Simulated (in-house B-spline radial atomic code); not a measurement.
# Excited states and polarisability of At¹⁷⁺ by several methods

How far do the methods of linear response differ for At¹⁷⁺? Each gives excitation energies, polarisability and C6.

Method: linear response of a closed shell, each method with its own adiabatic kernel; spin-free one-electron X2C, finite nucleus; B-spline basis; no spin-orbit coupling, no double excitations; only terms of natural parity, (−1)^L, with L up to 3 are computed. Code: in-house B-spline radial atomic code version 1.

### 1 The atom as given

```
element       : astatine (Z = 85)
charge        : +17
configuration : [Xe] 4f14
runs          : TDHF; PBE; RPBE; ωB97X; CAM-B3LYP; PBE0
```

The outer shells:

At¹⁷⁺
```
[Xe] core
4f [↑↓][↑↓][↑↓][↑↓][↑↓][↑↓][↑↓]
```

Rows of excitations, here in order of energy, give L, multiplicity, 0 for full response or 1 for Tamm-Dancoff, hole, particle, weight of that channel, energy (hartree) and multipole strength; threshold is minus the highest occupied level of the method. polarisability lists the dipole (1), quadrupole (2) and octupole (3) values; f_sum adds the dipole strengths of the shells that respond, at most the outer three principal shells; real and imaginary give α at real and imaginary frequencies.

### 2 TDHF

Settings, as recorded:

```ini
Z = 85
electrons = 68.0
configuration = [Xe] 4f14
hamiltonian = x2c
method = hf
box_radius = 6.43
rms_radius = 5.539118752509976
intervals = 66
```

The run is started by

```bash
> python run_td.py task.json out
```

The settings of every run stand in task.json; they run in order.

From the run's result record (rounded, not every field):

```text
{
  "status": "converged",
  "c6 [hartree bohr^6]": 0.7845213,
  "f_sum": 61.4918,
  "imaginary [hartree, bohr^3]": {
    "u": [0.0, 2.29, 5.35, 9.16, 15.3, 22.9, 34.4, 53.5, 76.4, 115.0, 191.0, 382.0],
    "alpha": [0.450157, 0.358924, 0.206191, 0.11921, 0.0662673, 0.0401582, 0.0230604, 0.0118922, 0.00670627, 0.00336813, 0.00138197, 0.000385385]
  },
  "real [hartree, bohr^3]": {"omega": [0.399, 0.997, 1.59, 2.19, 2.79, 3.19, 3.59], "alpha": [0.453837, 0.47438, 0.518587, 0.605607, 0.792468, 1.07995, 1.95236]},
  "excitations": [
    [1, 3, 0, "5p", "5d", 1.0, 3.24731, 0.0],
    [1, 3, 1, "5p", "5d", 1.0, 3.25268, 0.0],
    [3, 3, 0, "5p", "5d", 0.997, 3.30281, 0.0],
    [3, 3, 1, "5p", "5d", 0.998, 3.31842, 0.0],
    [3, 1, 0, "5p", "5d", 0.999, 3.48298, 1.9955],
    [3, 1, 1, "5p", "5d", 1.0, 3.48745, 1.9735],
    [1, 1, 0, "5p", "5d", 0.989, 3.98651, 5.49],
    [1, 1, 1, "5p", "5d", 0.995, 4.0765, 6.9446],
    [1, 3, 0, "5p", "6s", 0.998, 6.27162, 0.0],
    [1, 3, 1, "5p", "6s", 0.998, 6.27237, 0.0],
    [2, 3, 0, "5s", "5d", 0.826, 6.3067, 0.0],
    [2, 3, 1, "5s", "5d", 0.829, 6.30964, 0.0],
    [1, 1, 0, "5p", "6s", 0.999, 6.32801, 1.0506],
    [1, 1, 1, "5p", "6s", 0.999, 6.32928, 1.0528],
    [2, 1, 0, "5s", "5d", 0.989, 6.61901, 3.4788],
    [2, 1, 1, "5s", "5d", 0.99, 6.62708, 3.5933],
    [2, 3, 0, "5p", "5f", 0.827, 7.04298, 0.0],
    [2, 3, 1, "5p", "5f", 0.827, 7.04341, 0.0],
    [2, 1, 0, "5p", "5f", 0.967, 7.18132, 6.6542],
    [2, 1, 1, "5p", "5f", 0.971, 7.18875, 7.1532],
    "... 76 more rows left out ..."
  ],
  "polarisability [au]": {"1": 0.4501567, "2": 0.2384954, "3": 0.3284267},
  "threshold [hartree]": 16.53754,
  "highest [hartree]": ["5p", -16.53754],
  "lowest_empty [hartree]": -12.15606,
  "responding_from_n": 3,
  "orbital_gaps [hartree]": {"5p-6s": 7.052653, "5p-6p": 8.151198, "5p-5d": 4.381487, "5p-5f": 7.899192}
}
```

Wall time 3.2 s (1 thread of Intel Xeon Platinum 8559C (Emerald Rapids), shared host); peak memory 0.18 GiB.

The first dipole-allowed state is 5p→5d ¹P, 108.48 eV (f = 5.49). Without spin-orbit coupling the levels of so heavy an atom are a model. α = 0.4502 bohr³.

The same in eV, as far as full and Tamm-Dancoff orders agree and the box is not felt:

| state | weight | full (eV) | Tamm-Dancoff (eV) | f |
| --- | --- | --- | --- | --- |
| 5p→5d ³P | 1.00 | 88.364 | 88.510 | - |
| 5p→5d ³F | 1.00 | 89.874 | 90.299 | - |
| 5p→5d ¹F | 1.00 | 94.777 | 94.898 | - |
| 5p→5d ¹P | 0.99 | 108.48 | 110.93 | 5.49 |
| 5p→6s ³P | 1.00 | 170.66 | 170.68 | - |
| 5s→5d ³D | 0.83 | 171.61 | 171.69 | - |
| 5p→6s ¹P | 1.00 | 172.19 | 172.23 | 1.05 |
| 5s→5d ¹D | 0.99 | 180.11 | 180.33 | - |
| 5p→5f ³D | 0.83 | 191.65 | 191.66 | - |
| 5p→5f ¹D | 0.97 | 195.41 | 195.62 | - |
| 5p→6p ³S | 0.99 | 198.44 | 198.48 | - |
| 5p→6p ³D | 0.99 | 201.74 | 201.76 | - |
| 5p→6p ¹D | 0.98 | 202.89 | 202.93 | - |
| 4f→5d ³P | 1.00 | 203.81 | 203.89 | - |

### 3 PBE

The settings differ from step 2 so:

```diff
@@ -4,3 +4,3 @@
 hamiltonian = x2c
-method = hf
+method = pbe,pbe
 box_radius = 6.43
```

Main fields:

```text
{
  "status": "converged",
  "c6 [hartree bohr^6]": 0.782699,
  "f_sum": 61.4807,
  "excitations": [
    [1, 3, 0, "5p", "5d", 1.0, 3.27283, 0.0],
    [1, 3, 1, "5p", "5d", 1.0, 3.27586, 0.0],
    [3, 3, 0, "5p", "5d", 0.999, 3.30199, 0.0],
    [3, 3, 1, "5p", "5d", 1.0, 3.30504, 0.0],
    [3, 1, 0, "5p", "5d", 1.0, 3.45429, 1.7748],
    [3, 1, 1, "5p", "5d", 1.0, 3.45653, 1.8313],
    [1, 1, 0, "5p", "5d", 0.988, 3.98482, 5.376],
    [1, 1, 1, "5p", "5d", 0.994, 4.07704, 6.8252],
    [2, 3, 0, "5s", "5d", 0.986, 6.12099, 0.0],
    [2, 3, 1, "5s", "5d", 0.987, 6.12228, 0.0],
    [1, 3, 0, "5p", "6s", 1.0, 6.12625, 0.0],
    [1, 3, 1, "5p", "6s", 1.0, 6.12656, 0.0],
    [1, 1, 0, "5p", "6s", 0.999, 6.17199, 1.0213],
    [1, 1, 1, "5p", "6s", 0.999, 6.17293, 1.0294],
    [2, 1, 0, "5s", "5d", 0.959, 6.28035, 1.0579],
    [2, 1, 1, "5s", "5d", 0.96, 6.28399, 1.0906],
    "... 80 more rows left out ..."
  ],
  "polarisability [au]": {"1": 0.4481548, "2": 0.239703, "3": 0.3181737},
  "threshold [hartree]": 16.05081,
  "highest [hartree]": ["5p", -16.05081],
  "lowest_empty [hartree]": -12.65404,
  "orbital_gaps [hartree]": {"5p-6s": 6.150968, "5p-6p": 7.293815, "5p-5d": 3.396772, "5p-5f": 6.829595}
}
```

Wall time 2.6 s (1 thread of Intel Xeon Platinum 8559C (Emerald Rapids), shared host); peak memory 0.2 GiB.

The first dipole-allowed state is 5p→5d ¹P, 108.43 eV (f = 5.38). Without spin-orbit coupling the levels of so heavy an atom are a model. α = 0.4482 bohr³.

### 4 RPBE

The settings differ from step 3 so:

```diff
@@ -4,3 +4,3 @@
 hamiltonian = x2c
-method = pbe,pbe
+method = rpbe,pbe
 box_radius = 6.43
```

Main fields:

```text
{
  "status": "converged",
  "c6 [hartree bohr^6]": 0.7841032,
  "f_sum": 61.4807,
  "excitations": [
    [1, 3, 0, "5p", "5d", 1.0, 3.26803, 0.0],
    [1, 3, 1, "5p", "5d", 1.0, 3.27144, 0.0],
    [3, 3, 0, "5p", "5d", 0.999, 3.29633, 0.0],
    [3, 3, 1, "5p", "5d", 1.0, 3.29986, 0.0],
    [3, 1, 0, "5p", "5d", 1.0, 3.44984, 1.7818],
    [3, 1, 1, "5p", "5d", 1.0, 3.45195, 1.8334],
    [1, 1, 0, "5p", "5d", 0.988, 3.98155, 5.3775],
    [1, 1, 1, "5p", "5d", 0.994, 4.07311, 6.8185],
    [1, 3, 0, "5p", "6s", 1.0, 6.11815, 0.0],
    [1, 3, 1, "5p", "6s", 1.0, 6.1186, 0.0],
    [2, 3, 0, "5s", "5d", 0.984, 6.11899, 0.0],
    [2, 3, 1, "5s", "5d", 0.986, 6.12047, 0.0],
    "... 84 more rows left out ..."
  ],
  "polarisability [au]": {"1": 0.4487961, "2": 0.239955, "3": 0.3192245},
  "threshold [hartree]": 16.04772,
  "highest [hartree]": ["5p", -16.04772],
  "lowest_empty [hartree]": -12.65009,
  "orbital_gaps [hartree]": {"5p-6s": 6.140843, "5p-6p": 7.277708, "5p-5d": 3.397625, "5p-5f": 6.828578}
}
```

It took 2.7 s on 1 thread of Intel Xeon Platinum 8559C (Emerald Rapids), shared host; peak memory 0.2 GiB.

The first dipole-allowed state is 5p→5d ¹P, 108.34 eV (f = 5.38). Without spin-orbit coupling the levels of so heavy an atom are a model. α = 0.4488 bohr³.

### 5 ωB97X

The settings differ from step 4 so:

```diff
@@ -4,3 +4,3 @@
 hamiltonian = x2c
-method = rpbe,pbe
+method = wb97x
 box_radius = 6.43
```

Main fields:

```text
{
  "status": "converged",
  "c6 [hartree bohr^6]": 0.782774,
  "f_sum": 61.4826,
  "excitations": [
    [1, 3, 0, "5p", "5d", 1.0, 3.28008, 0.0],
    [1, 3, 1, "5p", "5d", 1.0, 3.28357, 0.0],
    [3, 3, 0, "5p", "5d", 0.999, 3.31131, 0.0],
    [3, 3, 1, "5p", "5d", 0.999, 3.31584, 0.0],
    [3, 1, 0, "5p", "5d", 1.0, 3.45931, 1.8169],
    [3, 1, 1, "5p", "5d", 1.0, 3.46145, 1.8401],
    [1, 1, 0, "5p", "5d", 0.988, 3.98767, 5.4245],
    [1, 1, 1, "5p", "5d", 0.994, 4.07956, 6.8527],
    [2, 3, 0, "5s", "5d", 0.969, 6.17717, 0.0],
    [2, 3, 1, "5s", "5d", 0.972, 6.17877, 0.0],
    [1, 3, 0, "5p", "6s", 0.999, 6.24734, 0.0],
    [1, 3, 1, "5p", "6s", 1.0, 6.24885, 0.0],
    "... 84 more rows left out ..."
  ],
  "polarisability [au]": {"1": 0.4484751, "2": 0.2386286, "3": 0.3181202},
  "threshold [hartree]": 16.26168,
  "highest [hartree]": ["5p", -16.26168],
  "lowest_empty [hartree]": -12.42718,
  "orbital_gaps [hartree]": {"5p-6s": 6.665849, "5p-6p": 7.795058, "5p-5d": 3.834501, "5p-5f": 7.31547}
}
```

It took 4.5 s on 1 thread of Intel Xeon Platinum 8559C (Emerald Rapids), shared host; peak memory 0.2 GiB.

Lowest ¹P state: 5p→5d ¹P at 108.51 eV, oscillator strength 5.42. Without spin-orbit coupling the levels of so heavy an atom are a model. α = 0.4485 bohr³.

### 6 CAM-B3LYP

The settings differ from step 5 so:

```diff
@@ -4,3 +4,3 @@
 hamiltonian = x2c
-method = wb97x
+method = camb3lyp
 box_radius = 6.43
```

Main fields:

```text
{
  "status": "converged",
  "c6 [hartree bohr^6]": 0.7812212,
  "f_sum": 61.4829,
  "excitations": [
    [1, 3, 0, "5p", "5d", 1.0, 3.26795, 0.0],
    [1, 3, 1, "5p", "5d", 1.0, 3.27108, 0.0],
    [3, 3, 0, "5p", "5d", 0.999, 3.30449, 0.0],
    [3, 3, 1, "5p", "5d", 0.999, 3.30861, 0.0],
    [3, 1, 0, "5p", "5d", 1.0, 3.46443, 1.8115],
    [3, 1, 1, "5p", "5d", 1.0, 3.46633, 1.8614],
    [1, 1, 0, "5p", "5d", 0.988, 3.98842, 5.3864],
    [1, 1, 1, "5p", "5d", 0.994, 4.08113, 6.8498],
    [1, 3, 0, "5p", "6s", 1.0, 6.10848, 0.0],
    [1, 3, 1, "5p", "6s", 1.0, 6.10886, 0.0],
    [1, 1, 0, "5p", "6s", 0.999, 6.16833, 1.0284],
    [1, 1, 1, "5p", "6s", 0.999, 6.16936, 1.0424],
    "... 84 more rows left out ..."
  ],
  "polarisability [au]": {"1": 0.4477112, "2": 0.2394414, "3": 0.3199138},
  "threshold [hartree]": 16.23612,
  "highest [hartree]": ["5p", -16.23612],
  "lowest_empty [hartree]": -12.49399,
  "orbital_gaps [hartree]": {"5p-6s": 6.434106, "5p-6p": 7.548304, "5p-5d": 3.742125, "5p-5f": 7.180588}
}
```

Wall time 4.3 s (1 thread of Intel Xeon Platinum 8559C (Emerald Rapids), shared host); peak memory 0.2 GiB.

Lowest ¹P state: 5p→5d ¹P at 108.53 eV, oscillator strength 5.39. Without spin-orbit coupling the levels of so heavy an atom are a model. α = 0.4477 bohr³.

### 7 PBE0

The settings differ from step 6 so:

```diff
@@ -4,3 +4,3 @@
 hamiltonian = x2c
-method = camb3lyp
+method = pbe0
 box_radius = 6.43
```

Main fields:

```text
{
  "status": "converged",
  "c6 [hartree bohr^6]": 0.7828765,
  "f_sum": 61.4835,
  "excitations": [
    [1, 3, 0, "5p", "5d", 1.0, 3.27017, 0.0],
    [1, 3, 1, "5p", "5d", 1.0, 3.27355, 0.0],
    [3, 3, 0, "5p", "5d", 0.999, 3.30745, 0.0],
    [3, 3, 1, "5p", "5d", 0.999, 3.31229, 0.0],
    [3, 1, 0, "5p", "5d", 1.0, 3.46454, 1.8281],
    [3, 1, 1, "5p", "5d", 1.0, 3.4663, 1.8644],
    [1, 1, 0, "5p", "5d", 0.988, 3.98574, 5.4084],
    [1, 1, 1, "5p", "5d", 0.994, 4.07706, 6.8554],
    [1, 3, 0, "5p", "6s", 1.0, 6.17493, 0.0],
    [1, 3, 1, "5p", "6s", 1.0, 6.17529, 0.0],
    [2, 3, 0, "5s", "5d", 0.959, 6.18473, 0.0],
    [2, 3, 1, "5s", "5d", 0.961, 6.18631, 0.0],
    "... 84 more rows left out ..."
  ],
  "polarisability [au]": {"1": 0.4485724, "2": 0.2390896, "3": 0.3198707},
  "threshold [hartree]": 16.18851,
  "highest [hartree]": ["5p", -16.18851],
  "lowest_empty [hartree]": -12.54218,
  "orbital_gaps [hartree]": {"5p-6s": 6.389347, "5p-6p": 7.522926, "5p-5d": 3.646326, "5p-5f": 7.105969}
}
```

Run time: 3.7 s. Hardware: 1 thread of Intel Xeon Platinum 8559C (Emerald Rapids), shared host; peak memory 0.2 GiB.

Lowest ¹P state: 5p→5d ¹P at 108.46 eV, oscillator strength 5.41. Without spin-orbit coupling the levels of so heavy an atom are a model. α = 0.4486 bohr³.

### 8 What came out

| run | threshold (eV) | 5p→5d ¹P (eV) | 5p→5d ³P, Tamm-Dancoff (eV) | α (bohr³) | C6 (hartree bohr⁶) | time |
| --- | --- | --- | --- | --- | --- | --- |
| TDHF | 450.01 | 108.48 | 88.510 | 0.4502 | 0.7845 | 3.2 s |
| PBE | 436.76 | 108.43 | 89.141 | 0.4482 | 0.7827 | 2.6 s |
| RPBE | 436.68 | 108.34 | 89.020 | 0.4488 | 0.7841 | 2.7 s |
| ωB97X | 442.50 | 108.51 | 89.350 | 0.4485 | 0.7828 | 4.5 s |
| CAM-B3LYP | 441.81 | 108.53 | 89.011 | 0.4477 | 0.7812 | 4.3 s |
| PBE0 | 440.51 | 108.46 | 89.078 | 0.4486 | 0.7829 | 3.7 s |

α runs from 0.448 (CAM-B3LYP) to 0.450 bohr³ (TDHF). The semilocal functionals put the threshold at 436.68 to 436.76 eV, under Hartree-Fock's 450.01 eV, through self-interaction. The dearest run, ωB97X, took 1.7 times as long as PBE. Spin-orbit coupling, absent here, splits and mixes these terms strongly in an ion this highly charged, so they need not match single real levels.
